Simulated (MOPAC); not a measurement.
**TaHO2F2 (SMILES [O]=[Ta]([OH])([F])[F]), step by step**

Wanted: a geometry optimisation (singlet TaHO2F2, PM6-DH2), then the harmonic vibrations (singlet TaHO2F2, PM6-DH2), then the charge distribution (singlet TaHO2F2, PM6-DH2), then the energy (doublet [TaHO2F2]+, PM6-DH2), then a structure relaxation (doublet [TaHO2F2]+, PM6-DH2) of F2HO2Ta. 

The results are computed with MOPAC 23.2.5.

6 further runs of the same task are left out: 1 that didn't finish, 5 set aside as unsound or not needed.

**1. The system as given**

TaHO2F2 has 6 atoms, charge 0, and is taken as a singlet. SMILES: `[O]=[Ta]([OH])([F])[F]`. Geometry: relaxed at PBE0-D4/def2-TZVP. This is one conformer, not always the lowest. The run starts from this shape.

Bond lengths: O1–Ta2 1.712 Å, Ta2–O3 1.887 Å, Ta2–F4 1.876 Å, Ta2–F5 1.876 Å, O3–H6 0.958 Å. Angles: O1–Ta2–O3 108.1°, O1–Ta2–F4 108.3°, O1–Ta2–F5 108.3°, O3–Ta2–F4 110.1°, O3–Ta2–F5 110.1°, F4–Ta2–F5 111.8°, Ta2–O3–H6 131.2°.

**2. A structure relaxation at PM6-DH2 (run 1)**

job.mop

```
PM6-DH2 GNORM=0.05 CYCLES=300 BFGS AUX(PRECISION=9) THREADS=1
F2HO2Ta
[O]=[Ta]([OH])([F])[F]
O -1.541500 1 -0.009000 1 0.895700 1
Ta -0.313900 1 0.110800 1 -0.291900 1
O 1.329500 1 -0.345200 1 0.516400 1
F -0.711200 1 -1.095900 1 -1.672700 1
F -0.261300 1 1.882700 1 -0.907100 1
H 1.540400 1 -0.607600 1 1.413600 1
```

The run is started by

```console
$ mopac job.mop
```

job.out:

```text
MOPAC v23.2.5
PM6-DH2 CALCULATION RESULTS

 *  PM6-DH2    - CORRECT DISPERSION AND HYDROGEN BOND TERMS USING PM6-DH2
 *  BFGS       - USE THE BFGS GEOMETRY OPTIMIZER
 *  THREADS=1  - MULTI-THREADING NOT USED
 *  CYCLES=    - DO A MAXIMUM OF 300 STEPS
 *  GNORM      - EXIT WHEN GRADIENT NORM DROPS BELOW 0.050
 *  AUX        - OUTPUT AUXILIARY INFORMATION
PM6-DH2 GNORM=0.05 CYCLES=300 BFGS AUX(PRECISION=9) THREADS=1
 F2HO2Ta
 [O]=[Ta]([OH])([F])[F]
   ATOM   CHEMICAL          X               Y               Z
  NUMBER   SYMBOL      (ANGSTROMS)     (ANGSTROMS)     (ANGSTROMS)

     1       O         -1.54150000  *  -0.00900000  *   0.89570000  *
     2      Ta         -0.31390000  *   0.11080000  *  -0.29190000  *
     3       O          1.32950000  *  -0.34520000  *   0.51640000  *
     4       F         -0.71120000  *  -1.09590000  *  -1.67270000  *
     5       F         -0.26130000  *   1.88270000  *  -0.90710000  *
     6       H          1.54040000  *  -0.60760000  *   1.41360000  *

          CARTESIAN COORDINATES

    NO.       ATOM           X           Y           Z

     1         O         -1.5415     -0.0090      0.8957
     2        Ta         -0.3139      0.1108     -0.2919
     3         O          1.3295     -0.3452      0.5164
     4         F         -0.7112     -1.0959     -1.6727
     5         F         -0.2613      1.8827     -0.9071
     6         H          1.5404     -0.6076      1.4136

           Empirical Formula: H O2 Ta F2  =     6 atoms

      MOLECULAR POINT GROUP   :   Cs

      RHF CALCULATION, NO. OF DOUBLY OCCUPIED LEVELS = 16

          Geometry optimization using BFGS

          *********************************************
          *                                           *
          *                 WARNING                   *
          *                                           *
          *********************************************

          Dispersion parameters missing for Tantalum

          *********************************************
          *                                           *
          *              END OF WARNING               *
          *                                           *
          *********************************************

 CYCLE:     1 TIME:   0.004 TIME LEFT:  2.00D  GRAD.:    58.558 HEAT: -348.8082
 CYCLE:     2 TIME:   0.004 TIME LEFT:  2.00D  GRAD.:    75.078 HEAT: -350.6731
 CYCLE:     3 TIME:   0.000 TIME LEFT:  2.00D  GRAD.:    37.160 HEAT: -353.4547
 CYCLE:     4 TIME:   0.004 TIME LEFT:  2.00D  GRAD.:    30.710 HEAT: -353.9819
 CYCLE:     5 TIME:   0.000 TIME LEFT:  2.00D  GRAD.:    39.494 HEAT: -354.6034
 CYCLE:     6 TIME:   0.004 TIME LEFT:  2.00D  GRAD.:    12.258 HEAT: -355.0977
 CYCLE:     7 TIME:   0.004 TIME LEFT:  2.00D  GRAD.:    12.369 HEAT: -355.2137
 CYCLE:     8 TIME:   0.000 TIME LEFT:  2.00D  GRAD.:    14.242 HEAT: -355.4429
 CYCLE:     9 TIME:   0.004 TIME LEFT:  2.00D  GRAD.:     5.056 HEAT: -355.5784
 CYCLE:    10 TIME:   0.000 TIME LEFT:  2.00D  GRAD.:     2.202 HEAT: -355.6073
 CYCLE:    11 TIME:   0.004 TIME LEFT:  2.00D  GRAD.:     3.487 HEAT: -355.6292
 CYCLE:    12 TIME:   0.004 TIME LEFT:  2.00D  GRAD.:     3.862 HEAT: -355.6524
 CYCLE:    13 TIME:   0.000 TIME LEFT:  2.00D  GRAD.:     0.529 HEAT: -355.6598
 CYCLE:    14 TIME:   0.004 TIME LEFT:  2.00D  GRAD.:     6.249 HEAT: -355.6618
 CYCLE:    15 TIME:   0.004 TIME LEFT:  2.00D  GRAD.:     0.629 HEAT: -355.6620
 CYCLE:    16 TIME:   0.000 TIME LEFT:  2.00D  GRAD.:     0.527 HEAT: -355.6626
 CYCLE:    17 TIME:   0.004 TIME LEFT:  2.00D  GRAD.:     0.273 HEAT: -355.6629
 CYCLE:    18 TIME:   0.004 TIME LEFT:  2.00D  GRAD.:     0.223 HEAT: -355.6630
 CYCLE:    19 TIME:   0.004 TIME LEFT:  2.00D  GRAD.:     0.236 HEAT: -355.6631
 CYCLE:    20 TIME:   0.004 TIME LEFT:  2.00D  GRAD.:     0.114 HEAT: -355.6632
 CYCLE:    21 TIME:   0.000 TIME LEFT:  2.00D  GRAD.:     0.143 HEAT: -355.6632
 CYCLE:    22 TIME:   0.004 TIME LEFT:  2.00D  GRAD.:     0.104 HEAT: -355.6632
 CYCLE:    23 TIME:   0.000 TIME LEFT:  2.00D  GRAD.:     0.086 HEAT: -355.6632
 CYCLE:    24 TIME:   0.004 TIME LEFT:  2.00D  GRAD.:     0.084 HEAT: -355.6632
 CYCLE:    25 TIME:   0.000 TIME LEFT:  2.00D  GRAD.:     0.085 HEAT: -355.6632
 CYCLE:    26 TIME:   0.004 TIME LEFT:  2.00D  GRAD.:     0.072 HEAT: -355.6632
 TEST ON GRADIENT SATISFIED
PETERS TEST SATISFIED

 -------------------------------------------------------------------------------
 PM6-DH2 GNORM=0.05 CYCLES=300 BFGS AUX(PRECISION=9) THREADS=1
 F2HO2Ta
 [O]=[Ta]([OH])([F])[F]

     PETERS TEST WAS SATISFIED IN BFGS OPTIMIZATION
     SCF FIELD WAS ACHIEVED

                              PM6-DH2 CALCULATION

          FINAL HEAT OF FORMATION =       -355.66325 KCAL/MOL =   -1488.09506 KJ/MOL

          COSMO AREA              =        108.79 SQUARE ANGSTROMS
          COSMO VOLUME            =         96.44 CUBIC ANGSTROMS

          GRADIENT NORM           =          0.04402          =       0.01797 PER ATOM
          IONIZATION POTENTIAL    =         10.851411 EV
          HOMO LUMO ENERGIES (EV) =        -10.851  0.289
          NO. OF FILLED LEVELS    =         16
          MOLECULAR WEIGHT        =        251.9514         POINT GROUP:  Cs

          MOLECULAR DIMENSIONS (Angstroms)

            Atom       Atom       Distance
            H     6    F     5     3.87282
            F     4    F     5     3.06425
            O     1    F     5     1.90806

          SCF CALCULATIONS        =         44

          WALL-CLOCK TIME         =      0.078 SECONDS
          COMPUTATION TIME        =      0.053 SECONDS

   ATOM   CHEMICAL          X               Y               Z
  NUMBER   SYMBOL      (ANGSTROMS)     (ANGSTROMS)     (ANGSTROMS)

     1       O         -1.50518770  *  -0.06811926  *   0.80711946  *
     2      Ta         -0.31926920  *   0.15707530  *  -0.26146258  *
     3       O          1.08841876  *  -0.41000230  *   0.80811190  *
     4       F         -0.83723531  *  -1.15305890  *  -1.51611600  *
     5       F         -0.41715432  *   2.03750157  *  -0.37707165  *
     6       H          1.78769100  *  -0.67462400  *   1.29079135  *

                             CARTESIAN COORDINATES

   1    O       -1.505187701    -0.068119263     0.807119463
   2   Ta       -0.319269198     0.157075297    -0.261462577
   3    O        1.088418761    -0.410002300     0.808111897
   4    F       -0.837235309    -1.153058898    -1.516115997
   5    F       -0.417154324     2.037501571    -0.377071651
   6    H        1.787691004    -0.674623995     1.290791348

           Empirical Formula: H O2 Ta F2  =     6 atoms

      MOLECULAR POINT GROUP   :   Cs

                  EIGENVALUES
 -36.88712 -36.41151 -29.90207 -27.03582 -17.67654 -16.18639 -16.02361 -14.73665
 -14.19715 -12.57506 -11.93861 -11.63849 -11.49396 -11.29279 -11.20332 -10.85141
   0.28934   3.91219   3.92089   4.30079   4.63911   5.55898   6.92326  44.86729
  44.95001  44.96947

              NET ATOMIC CHARGES AND DIPOLE CONTRIBUTIONS

  ATOM NO.   TYPE          CHARGE      No. of ELECS.   s-Pop       p-Pop       d-Pop
    1          O          -0.125048        6.1250     1.76112     4.36392
    2         Ta           1.380272        3.6197     0.75218     0.01214     2.85541
    3          O          -0.559510        6.5595     1.60719     4.95232
    4          F          -0.501181        7.5012     1.94657     5.55461
    5          F          -0.501174        7.5012     1.94657     5.55461
    6          H           0.306640        0.6934     0.69336
 DIPOLE           X         Y         Z       TOTAL
 POINT-CHG.     1.515    -0.939     2.069     2.730
 HYBRID         0.491    -0.009    -0.155     0.515
 SUM            2.006    -0.948     1.913     2.930

          ATOMIC ORBITAL ELECTRON POPULATIONS

     Atom    s        px        py        pz      x^2-y^2     xz        z^2       yz        xy
    1  O   1.76112   1.40641   1.51346   1.44406
    2 Ta   0.75218   0.00486   0.00283   0.00444   0.54497   0.49711   0.63899   0.56987   0.60447
    3  O   1.60719   1.52855   1.74183   1.68195
    4  F   1.94657   1.88505   1.82567   1.84390
    5  F   1.94657   1.88671   1.78319   1.88470
    6  H   0.69336

 *                    *
 * JOB ENDED NORMALLY *
 *                    *

 TOTAL JOB TIME:             0.08 SECONDS

 == MOPAC DONE ==
```

Run time: 0.1 s. Hardware: 1 thread of AMD EPYC 9R14 (Zen 4), shared host.

Steps, from the record of the run:

| step | energy from the first frame kept (eV) | largest force (eV/Å) |
| --- | --- | --- |
| 0 | 0.0000 | 1.7246 |
| 2 | -0.2015 | 1.2049 |
| 4 | -0.2513 | 1.1128 |
| 6 | -0.2778 | 0.3619 |
| 8 | -0.2936 | 0.1464 |
| 10 | -0.2958 | 0.0952 |
| 12 | -0.2971 | 0.0130 |
| 14 | -0.2972 | 0.0205 |
| 16 | -0.2972 | 0.0082 |
| 18 | -0.2973 | 0.0063 |
| 20 | -0.2973 | 0.0046 |
| 22 | -0.2973 | 0.0027 |
| 24 | -0.2973 | 0.0019 |
| 25 | -0.2973 | 0.0017 |

After the run. Bond lengths: O1–Ta2 1.612 Å, Ta2–O3 1.857 Å, Ta2–F4 1.887 Å, Ta2–F5 1.887 Å, O3–H6 0.890 Å. Angles: O1–Ta2–O3 97.7°, O1–Ta2–F4 98.2°, O1–Ta2–F5 98.1°, O3–Ta2–F4 112.3°, O3–Ta2–F5 112.3°, F4–Ta2–F5 129.6°, Ta2–O3–H6 177.5°.

**3. The harmonic vibrations at PM6-DH2 (run 2)**

run.mop

```
PM6-DH2 ISOTOPE THERMO(300,900,200) FORCE SINGLET AUX(PRECISION=9) THREADS=1
F2HO2Ta, PM6-DH2

O     -1.505188 +1    -0.068119 +1     0.807119 +1
Ta    -0.319269 +1     0.157075 +1    -0.261463 +1
O      1.088419 +1    -0.410002 +1     0.808112 +1
F     -0.837235 +1    -1.153059 +1    -1.516116 +1
F     -0.417154 +1     2.037502 +1    -0.377072 +1
H      1.787691 +1    -0.674624 +1     1.290791 +1
```

The run is started by

```console
$ mopac run.mop
```

run.out, shortened:

```text
MOPAC v23.2.5
PM6-DH2 CALCULATION RESULTS
[...]
           Empirical Formula: H O2 Ta F2  =     6 atoms
      MOLECULAR POINT GROUP   :   Cs
[...]
          *                 WARNING                   *
          *                                           *
[...]
 DIPOLE           X         Y         Z       TOTAL
 POINT-CHG.    -0.388     2.703     0.001     2.730
 HYBRID         0.463     0.226     0.000     0.515
 SUM            0.075     2.929     0.001     2.930
          GRADIENT NORM =   0.11356
[...]
          ZERO POINT ENERGY      10.851 KCAL/MOL
[...]
 FREQUENCY           106.28         Ta2 -- F 5         +25.5% (110.1%)      0.7%
[...]
 FREQUENCY           139.10         Ta2 -- F 5         +31.2% (121.5%)      0.0%
[...]
 FREQUENCY           681.91         Ta2 -- F 4         +47.6% ( 72.2%)     96.8%
[...]
 FREQUENCY           774.28         Ta2 -- O 3         +59.2% (113.4%)     99.9%
[...]
 FREQUENCY          1140.12         O 1 -- Ta2         +96.7% ( 98.4%)    100.0%
[...]
 FREQUENCY          2411.94         O 3 -- H 6         +99.4% (100.0%)    100.0%
[...]
   TEMP. (K)   PARTITION FUNCTION   H.O.F.    ENTHALPY  HEAT CAPACITY ENTROPY
                                   KCAL/MOL   CAL/MOLE    CAL/K/MOL  CAL/K/MOL
 298.00  VIB.     0.2645D+02                  2372.3051    14.4451    14.4691
         ROT.     0.1503D+06                   888.2803     2.9808    26.6687
         INT.     0.3974D+07                  3260.5854    17.4259    41.1378
         TRA.     0.3866D+28                  1480.4672     4.9680    42.4702
         TOT.                     -355.663    4741.0525    22.3940    83.6081
 300.00  VIB.     0.2717D+02                  2401.2515    14.5012    14.5659
         ROT.     0.1518D+06                   894.2419     2.9808    26.6887
[...]
           FORCE CONSTANT IN CARTESIAN COORDINATES (Millidynes/A)
    ATOM   CHEMICAL       X               Y               Z
   NUMBER   SYMBOL  FORCE CONSTANT  FORCE CONSTANT  FORCE CONSTANT
      1       O       11.143682        0.504819        0.412750
      2      Ta       11.763090        7.675982        8.272118
      3       O        0.477916        7.345937        0.441588
      4       F        0.282754        0.785872        3.724166
      5       F        0.282423        0.784874        3.725495
      6       H        0.211021        3.207092        0.173193
[...]
 * JOB ENDED NORMALLY *
[...]
```

Wall time 0.12 s (1 thread of AMD EPYC 9R14 (Zen 4), shared host).

[end of part 1 of 2]
